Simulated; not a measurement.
# Mn3B2: one candidate structure, part 2 of 2

Where does Mn3B2 go from the start given, A-type sesquioxide type (P-3m1, No. 164)?

DFT PBE, scalar-relativistic, plane waves, PAW. The steps go on from the part before.

## Step 4: Full relaxation

Contents of input.yaml:

```yaml
crystal:
  lattice:
    - [3.2381188388, 0.0, 0.0]
    - [-1.6190594194, 2.8042931749, 0.0]
    - [0.0, 0.0, 5.4051787838]
  atoms:
    - { symbol: Mn, position: [0.0, 0.0, 0.0], spin: 1.87 }
    - { symbol: Mn, position: [0.3333333333, 0.6666666667, 0.6462853634], spin: 1.87 }
    - { symbol: Mn, position: [0.6666666667, 0.3333333333, 0.3537146366], spin: 1.87 }
    - { symbol: B, position: [0.3333333333, 0.6666666667, 0.2203625339] }
    - { symbol: B, position: [0.6666666667, 0.3333333333, 0.7796374661] }
basis:
  ecutwfc: 420
kpoints:
  mp_grid: { grid: [12, 12, 8] }
hamiltonian:
  xc: pbe
scf:
  occupations: { method: gaussian, width: 0.1 }
output:
  forces: true
  stress: true
  eigenvalues: true
  populations: true
magnetization:
  spin_polarized: true
relax:
  adjacent_minimum: "off"
  f_tol: 0.01
  max_steps: 80
  cell: { stress_tol: 0.05 }
```

The run is started by

```console
dft run input.yaml --threads 1 --pin off --max-ram 2560MiB --backend cpu --events-out ev --progress --plain --runs-dir out
```

Log, cut to the lines that bear on the results:

```text
Warning: RAYON_NUM_THREADS=1 ignored (pool sized by the plan → 1); use --threads N
[...]
Pseudopotentials: kind: paw
Pseudopotential: Mn, paw, valence charge 15, recommended cutoff 420 eV (normal), Mn.paw
Pseudopotential: B, paw, valence charge 3, recommended cutoff 420 eV (normal), B.paw
Functional definition: PBE
[...]
Crystal: 5 atoms, lattice volume = 49.082 Å³
Basis set: ecut = 420 eV, 967 PW (Γ), exchange–correlation on 48×48×80 points (8 copies of the dense FFT grid, shifted against one another)
Bands: 34, of which v1, the nominal top of the filled ones, is band 26 counted from 1 (25 counted from 0)
Symmetry: 12 space group operations
Space group: P-3m1 (ITA 164), of the structure as read, at distance tolerance 3.7e-5 Å
Magnetic group: BNS 164.85 (UNI 1315), of the structure as read, at distance tolerance 3.7e-5 Å
k-points: 131 of 1152
[...]
Starting moments: Σ|m| = 5.61 μB on 3 of 5 sites
[...]
  F+E_penalty+E_count = -12008.79228858 eV   max|allowed force component| = 1.706e-3 eV/Å   (the final SCF, on the basis selected at the relaxed cell)
  cell:  # Å, volume = 49.0718 Å³
    - [3.2359329304558133, 0.0, 0.0]
    - [-1.6179664652279067, 2.8024001227173576, 0.0]
    - [0.0, 0.0, 5.4113090068258805]
  atoms:
    - { symbol: Mn, position: [-4.1881590413430125e-35, 0.0, -1.6046864917548994e-20] }
    - { symbol: Mn, position: [0.33333333333333337, 0.6666666666666667, 0.646741497398023] }
    - { symbol: Mn, position: [0.6666666666666666, 0.33333333333333337, 0.3532585026019771] }
    - { symbol: B, position: [0.33333333333333337, 0.6666666666666667, 0.2211294159502478] }
    - { symbol: B, position: [0.6666666666666666, 0.33333333333333337, 0.7788705840497522] }
--- Löwdin populations: 5 sites ---
  site symbol       q [e]    m [muB]
     0     Mn     14.2273     2.4563
     1     Mn     14.3943     1.6599
     2     Mn     14.3943     1.6599
     3      B      3.8528    -0.2869
     4      B      3.8528    -0.2869
  spilling = 0.005461 (of n_electrons = 51.000000)
```

Run time: 95 s. Hardware: 1 thread of Intel Xeon Platinum 8488C (Sapphire Rapids), shared host; peak memory 0.64 GiB.

Relaxation path:

```
step  energy from step 1 (eV/cell)  largest force component (eV/Å)  pressure (GPa)  volume (Å³)
   1                        0.0000                          0.0581           -0.19        49.08
   2                       -0.0002                          0.0380           -0.11        49.07
   3                       -0.0004                          0.0017           -0.01        49.07
   4                       -0.0004                          0.0017           -0.01        49.07
```

Step 1 is the start. Step 4 repeats the geometry before it on a plane-wave basis chosen anew for that cell, so its energy need not be comparable with the rows above.

|  | before | after | change |
| --- | --- | --- | --- |
| a (Å) | 3.238 | 3.236 | -0.1 % |
| b (Å) | 3.238 | 3.236 | -0.1 % |
| c (Å) | 5.405 | 5.411 | +0.1 % |
| volume (Å³/atom) | 9.82 | 9.81 | 0.0 % |
| shortest distance (Å) | 2.004 | 2.000 | -0.2 % |
| space group (0.01 Å) | P-3m1 | P-3m1 | same |

Forces and stress were held to the start's 12 operations: a distortion of lower symmetry was not tested.

Site by site:

```
atom  moment in the atom's sphere (μB)  Löwdin electrons
 Mn1                              2.21             14.23
 Mn2                              1.42             14.39
 Mn3                              1.42             14.39
  B4                             -0.13              3.85
  B5                             -0.13              3.85
```

The Löwdin counts miss 0.28 of the 51 electrons, which the atomic orbitals do not span, so they are no charges.

## Step 5: Variant: dispersion d3bj, occupations.width 0.2, mixing.algorithm msr1, mixing.beta 0.2, mixing.ndim 4

Contents of input.yaml:

```yaml
crystal:
  lattice:
    - [3.2359329305, 0.0, 0.0]
    - [-1.6179664652, 2.8024001227, 0.0]
    - [0.0, 0.0, 5.4113090068]
  atoms:
    - { symbol: Mn, position: [0.0, 0.0, 0.0], spin: 1.87 }
    - { symbol: Mn, position: [0.3333333333, 0.6666666667, 0.6467414974], spin: 1.87 }
    - { symbol: Mn, position: [0.6666666667, 0.3333333333, 0.3532585026], spin: 1.87 }
    - { symbol: B, position: [0.3333333333, 0.6666666667, 0.221129416] }
    - { symbol: B, position: [0.6666666667, 0.3333333333, 0.778870584] }
basis:
  ecutwfc: 420
kpoints:
  mp_grid: { grid: [12, 12, 8] }
hamiltonian:
  xc: pbe
  dispersion: d3bj
scf:
  occupations: { method: gaussian, width: 0.2 }
  mixing: { algorithm: msr1, beta: 0.2, ndim: 4 }
output:
  forces: true
  eigenvalues: true
  stress: true
magnetization:
  spin_polarized: true
```

The run is started by

```console
dft run input.yaml --threads 1 --pin off --max-ram 2560MiB --backend cpu --events-out ev --progress --plain --runs-dir out
```

Log:

```text
Warning: RAYON_NUM_THREADS=1 ignored (pool sized by the plan → 1); use --threads N
[... 9 set-up lines as earlier in the session ...]
Crystal: 5 atoms, lattice volume = 49.072 Å³
Basis set: ecut = 420 eV, 967 PW (Γ), exchange–correlation on 48×48×80 points (8 copies of the dense FFT grid, shifted against one another)
Bands: 34, of which v1, the nominal top of the filled ones, is band 26 counted from 1 (25 counted from 0)
[... 2 set-up lines as earlier in the session ...]
Magnetic group: BNS 164.85 (UNI 1315), of the structure as read, at distance tolerance 3.7e-5 Å
k-points: 131 of 1152
[... 6 set-up lines as earlier in the session ...]
Starting moments: Σ|m| = 5.61 μB on 3 of 5 sites
[... 2 set-up lines as earlier in the session ...]
SCF iter   1: F=—  HF=-12014.588382 eV  |F-HF|=—  |Δ(HF+E_count)|=         —  Δρ=1.23e-1 (↑1.23e-1 ↓8.29e-2)  dr2=1.73e1  dr2_m=1.12e0  M=4.097 μB ∫|m|=4.423 μB  β_m=0.20  ethr=3.10e-3  ⟨swp⟩=4.7  Hψ=29115  notcnv=0
Mixer restart at iter 1: flushing history
preconditioner: auto → Kerker (q_TF=auto, 2.746 Å⁻¹)  [metal: Δε(μ)=0.001 eV  Ē_g=6.431 eV  σ=0.200 eV  W_gap=0.00  n_scr=22 (ndim 4)  ℏωp=27.5 eV  f_vac=0.000  D(μ)=5.01/eV (n_scr^D=66)]
spin=Collinear: Kerker preconditioning applied to the charge; magnetization (m = ρ↑ − ρ↓) channel mixes plain (no charge-response kernel on spin).
SCF iter   2: F=—  HF=-12009.592095 eV  |F-HF|=—  |Δ(HF+E_count)|=    5.00e0  Δρ=6.16e-2 (↑5.39e-2 ↓6.16e-2)  dr2=5.53e0  dr2_m=4.27e-1  M=4.796 μB ∫|m|=5.196 μB  β_m=0.30  ethr=3.10e-3  ⟨swp⟩=3.3  Hψ=17914  notcnv=0  defer=376
SCF iter   3: F=—  HF=-12008.192445 eV  |F-HF|=—  |Δ(HF+E_count)|=    1.40e0  Δρ=3.46e-2 (↑3.46e-2 ↓2.66e-2)  dr2=4.63e-1  dr2_m=2.97e-1  M=5.246 μB ∫|m|=5.793 μB  β_m=0.60  ethr=3.10e-3  ⟨swp⟩=2.6  Hψ=14630  notcnv=0  defer=380
SCF iter   4: F=—  HF=-12010.035127 eV  |F-HF|=—  |Δ(HF+E_count)|=    1.84e0  Δρ=1.73e-2 (↑1.73e-2 ↓8.10e-3)  dr2=1.38e-1  dr2_m=5.57e-2  M=5.205 μB ∫|m|=5.860 μB  β_m=0.65  ethr=9.09e-4  ⟨swp⟩=2.7  Hψ=18627  notcnv=0  defer=408
SCF iter   5: F=—  HF=-12010.284583 eV  |F-HF|=—  |Δ(HF+E_count)|=         —  Δρ=1.17e-2 (↑1.17e-2 ↓2.93e-3)  dr2=8.66e-2  dr2_m=1.60e-2  M=5.206 μB ∫|m|=5.921 μB  β_m=0.65  ethr=2.71e-4  ⟨swp⟩=2.1  Hψ=12465  notcnv=0  defer=408
Mixer restart at iter 5: flushing history
SCF iter   6: F=—  HF=-12010.292695 eV  |F-HF|=—  |Δ(HF+E_count)|=   8.11e-3  Δρ=2.95e-3 (↑2.70e-3 ↓2.95e-3)  dr2=8.79e-3  dr2_m=5.03e-4  M=5.175 μB ∫|m|=5.897 μB  β_m=0.66  ethr=1.70e-4  ⟨swp⟩=2.0  Hψ=13919  notcnv=0  defer=408
SCF iter   7: F=—  HF=-12010.289059 eV  |F-HF|=—  |Δ(HF+E_count)|=   3.64e-3  Δρ=2.63e-3 (↑2.63e-3 ↓1.16e-3)  dr2=6.15e-3  dr2_m=8.10e-4  M=5.193 μB ∫|m|=5.928 μB  β_m=0.71  ethr=1.72e-5  ⟨swp⟩=2.0  Hψ=18079  notcnv=0  defer=412
SCF iter   8: F=—  HF=-12010.288139 eV  |F-HF|=—  |Δ(HF+E_count)|=   9.20e-4  Δρ=1.15e-3 (↑1.15e-3 ↓9.18e-4)  dr2=1.69e-3  dr2_m=6.81e-5  M=5.186 μB ∫|m|=5.927 μB  β_m=0.86  ethr=1.21e-5  ⟨swp⟩=2.0  Hψ=12264  notcnv=0  defer=410
SCF iter   9: F=—  HF=-12010.288512 eV  |F-HF|=—  |Δ(HF+E_count)|=   3.73e-4  Δρ=1.12e-3 (↑1.12e-3 ↓2.63e-4)  dr2=5.10e-4  dr2_m=1.25e-4  M=5.189 μB ∫|m|=5.932 μB  β_m=0.71  ethr=3.31e-6  ⟨swp⟩=2.0  Hψ=12379  notcnv=0  defer=413
SCF iter  10: F=—  HF=-12010.288451 eV  |F-HF|=—  |Δ(HF+E_count)|=   6.14e-5  Δρ=3.75e-4 (↑3.75e-4 ↓2.49e-4)  dr2=2.76e-4  dr2_m=2.40e-6  M=5.190 μB ∫|m|=5.933 μB  β_m=0.64  ethr=1.00e-6  ⟨swp⟩=2.0  Hψ=14138  notcnv=0  defer=411
SCF iter  11: F=—  HF=-12010.288426 eV  |F-HF|=—  |Δ(HF+E_count)|=   2.50e-5  Δρ=1.02e-4 (↑1.02e-4 ↓7.57e-5)  dr2=3.01e-5  dr2_m=1.82e-7  M=5.190 μB ∫|m|=5.934 μB  β_m=0.82  ethr=5.40e-7  ⟨swp⟩=1.5  Hψ=9277  notcnv=0  defer=412
SCF iter  12: F=—  HF=-12010.288425 eV  |F-HF|=—  |Δ(HF+E_count)|=   8.42e-7  Δρ=4.89e-5 (↑4.89e-5 ↓3.54e-5)  dr2=4.97e-6  dr2_m=5.42e-8  M=5.190 μB ∫|m|=5.934 μB  β_m=0.91  ethr=5.89e-8  ⟨swp⟩=1.2  Hψ=8961  notcnv=0  defer=412
SCF iter  13: F=—  HF=-12010.288424 eV  |F-HF|=—  |Δ(HF+E_count)|=   4.00e-7  Δρ=3.38e-5 (↑3.38e-5 ↓1.04e-5)  dr2=8.76e-7  dr2_m=8.28e-8  M=5.190 μB ∫|m|=5.934 μB  β_m=0.95  ethr=9.75e-9  ⟨swp⟩=2.1  Hψ=11656  notcnv=0  defer=412
SCF iter  14: F=—  HF=-12010.288424 eV  |F-HF|=—  |Δ(HF+E_count)|=   6.35e-8  Δρ=1.54e-5 (↑1.54e-5 ↓7.40e-6)  dr2=2.48e-7  dr2_m=8.36e-9  M=5.190 μB ∫|m|=5.934 μB  β_m=0.97  ethr=1.72e-9  ⟨swp⟩=2.1  Hψ=11859  notcnv=0  defer=412
SCF iter  15: F=—  HF=-12010.288424 eV  |F-HF|=—  |Δ(HF+E_count)|=   1.77e-8  Δρ=1.17e-5 (↑1.17e-5 ↓4.39e-6)  dr2=5.74e-8  dr2_m=1.27e-8  M=5.190 μB ∫|m|=5.934 μB  β_m=0.77  ethr=4.86e-10  ⟨swp⟩=2.0  Hψ=14449  notcnv=0  defer=412
SCF iter  16: F=-12010.288424 eV  HF=-12010.288424 eV  |F-HF|=1.45e-8  |Δ(HF+E_count)|=   2.25e-8  Δρ=2.85e-6 (↑2.85e-6 ↓2.64e-6)  dr2=1.55e-8  dr2_m=5.42e-10  M=5.190 μB ∫|m|=5.934 μB  ethr=1.13e-10  ⟨swp⟩=6.8  Hψ=34125  notcnv=0
SCF 1 converged in 16 iterations: F = -12010.288424 eV  dr2 = 1.55e-8
SCF converged after 16 iterations
Magnetization: 5.1905 μB (28.0952 up, 22.9048 down)
Absolute magnetization: 5.9338 μB (∫|ρ↑−ρ↓|, with the PAW one-centre terms)
Spin contamination: 0.1270 ħ² per cell (⟨S²⟩ above its minimum at these occupations)
Per-site moments (μB) at R_I (Å): [(2.2122025270400822, 0.9151804286204762), (1.4246519731819753, 0.8251684092415978), (1.4246519731819756, 0.8251684092415978), (-0.1275056595265949, 0.8251684092415978), (-0.12750565952659476, 0.8251684092415978)]
Free energy (F): -12010.288424 eV
Harris-Foulkes:  -12010.288424 eV  (|F-HF|=1.45e-8)
Internal energy: -12010.237266 eV  (E = F + TS)
E sigma→0 (E₀):  -12010.262845 eV
Entropy (-TS):   -0.051158 eV (-10.232 meV/atom)
Fermi energy:    15.830405 eV
--- Per-component energies (eV) ---
  E_band       = -608.528047
  E_kinetic    = 1018.922014
  E_local      = -5717.508368  (includes V_loc(G=0)·N_el)
  E_nonlocal   = 741.604286
  E_hartree    = 2380.481891
  E_xc         = -409.444304
  E_vxc        = -518.462747  (∫ρ·V_xc dr)
  E_paw        = -4052.850910  (= ΣΔE_a)
  E_vpaw       = -894.039115  (= ΣTr[D̂ρ^β])
  E_aug_tail   = -0.000037  (compensation charges beyond the density's cutoff)
  E_ewald      = -5969.964377
  E_disp       = -1.477462  (pairwise vdW)
  E_smearing   = -0.051158  (= −TS)
  E_closure    = 0.000000  (closes the sum)
  Σ components = -12010.288424   (vs F -12010.288424, Δ=0.00e0)
--- Forces (eV/Å), atoms counted from 1 ---
  atom   1  Mn     0.00000000     0.00000000     0.00000000
  atom   2  Mn     0.00000000     0.00000000    -0.01139318
  atom   3  Mn     0.00000000     0.00000000     0.01139318
  atom   4  B      0.00000000     0.00000000    -0.00546370
  atom   5  B     -0.00000000    -0.00000000     0.00546370
  max |Σ_I F_I| component: 1.11e-16 eV/Å
--- Stress (GPa, compression-positive) ---
       -4.887950      -0.000000      -0.000000
       -0.000000      -4.887950      -0.000000
       -0.000000      -0.000000      -4.909340
  P = ⅓ Tr σ = -4.8951 GPa (-48.951 kbar)
--- Band table (eV; the first three rows and the last of 262) ---
  k-point 0 ↑: bands = ["-64.4211", "-63.9519", "-63.8663", "-33.1663", "-33.1524", "-33.1524", "-32.7556", "-32.7556", "-32.7490", "-32.6131", "-32.6131", "-32.5053", "5.1075", "8.3006", "9.9157", "12.0664", "12.0664", "12.3650", "12.3650", "13.0227", "13.0227", "13.5367", "14.6946", "15.1461", "15.1461", "15.3908", "15.3908", "15.6961", "16.0094", "16.0094", "21.2447", "21.8520", "21.8520", "22.5201"]
  k-point 1 ↑: bands = ["-64.4211", "-63.9521", "-63.8661", "-33.1672", "-33.1525", "-33.1525", "-32.7552", "-32.7552", "-32.7459", "-32.6135", "-32.6135", "-32.5075", "5.1815", "8.0696", "9.9923", "11.9135", "11.9135", "12.5313", "12.5313", "13.1023", "13.1023", "13.6569", "14.7522", "14.9907", "14.9907", "15.2699", "15.2699", "15.6878", "16.1979", "16.1979", "21.1627", "21.8231", "21.8231", "22.5890"]
  k-point 2 ↑: bands = ["-64.4211", "-63.9524", "-63.8658", "-33.1693", "-33.1527", "-33.1527", "-32.7542", "-32.7542", "-32.7385", "-32.6142", "-32.6142", "-32.5128", "5.3979", "7.5491", "10.1140", "11.7213", "11.7213", "12.7533", "12.7533", "13.3296", "13.3296", "13.9211", "14.6733", "14.6733", "14.8772", "15.0471", "15.0471", "15.7154", "16.4936", "16.4936", "20.9588", "21.7672", "21.7672", "22.7481"]
  k-point 130 ↓: bands = ["-62.1528", "-62.1528", "-61.8192", "-31.1818", "-31.1269", "-31.1269", "-30.9456", "-30.7565", "-30.7565", "-30.6499", "-30.5903", "-30.5903", "9.1464", "9.1464", "11.6287", "11.6747", "11.6747", "12.8782", "13.8897", "13.8897", "14.0210", "15.4142", "15.4142", "16.1277", "16.1415", "17.4400", "17.4400", "17.7062", "18.1428", "18.1428", "18.9680", "18.9680", "19.6357", "21.5848"]
```

Run time: 33 s. Hardware: 1 thread of Intel Xeon Platinum 8488C (Sapphire Rapids), shared host; peak memory 0.65 GiB.

| run | ending | energy change | pressure (GPa) | gap (eV) | abs. moment (μB) | force (eV/Å) | cycles | time |
| --- | --- | --- | --- | --- | --- | --- | --- | --- |
| step 4 | converged | 0 | 0.0 | 0.00 | 5.93 | 0.00 | - | 95 s |
| variant | converged | -295.3 meV/atom (σ→0) (offset of the dispersion model) | -4.9 | 0.00 | 5.93 | 0.01 | 16 | 33 s |

Changing the dispersion term, smearing and mixing moves the energy by -295.3 meV/atom (σ→0 values), and the pressure goes from 0.0 to -4.9 GPa.

## Step 6: Results

The summary covers parts 1 to 2. Changes of volume or cell count from the first structure of part 1.

Formation energies count from the elements, computed with the same settings in runs not shown here.

| quantity | value |
| --- | --- |
| cell | a = 3.236 Å, b = 3.236 Å, c = 5.411 Å, α = 90.00°, β = 90.00°, γ = 120.00° |
| space group | P-3m1 (No. 164) |
| volume | 9.81 Å³/atom |
| gap on the mesh | none (metal) |
| formation energy from the elements | -0.076 eV/atom |
| largest moment | 2.21 μB |

The space group stayed P-3m1, and from the first guess the volume went from 10.17 to 9.81 Å³/atom. With -0.08 eV/atom it lies under the elements, which doesn't yet make it stable against other compounds of them.
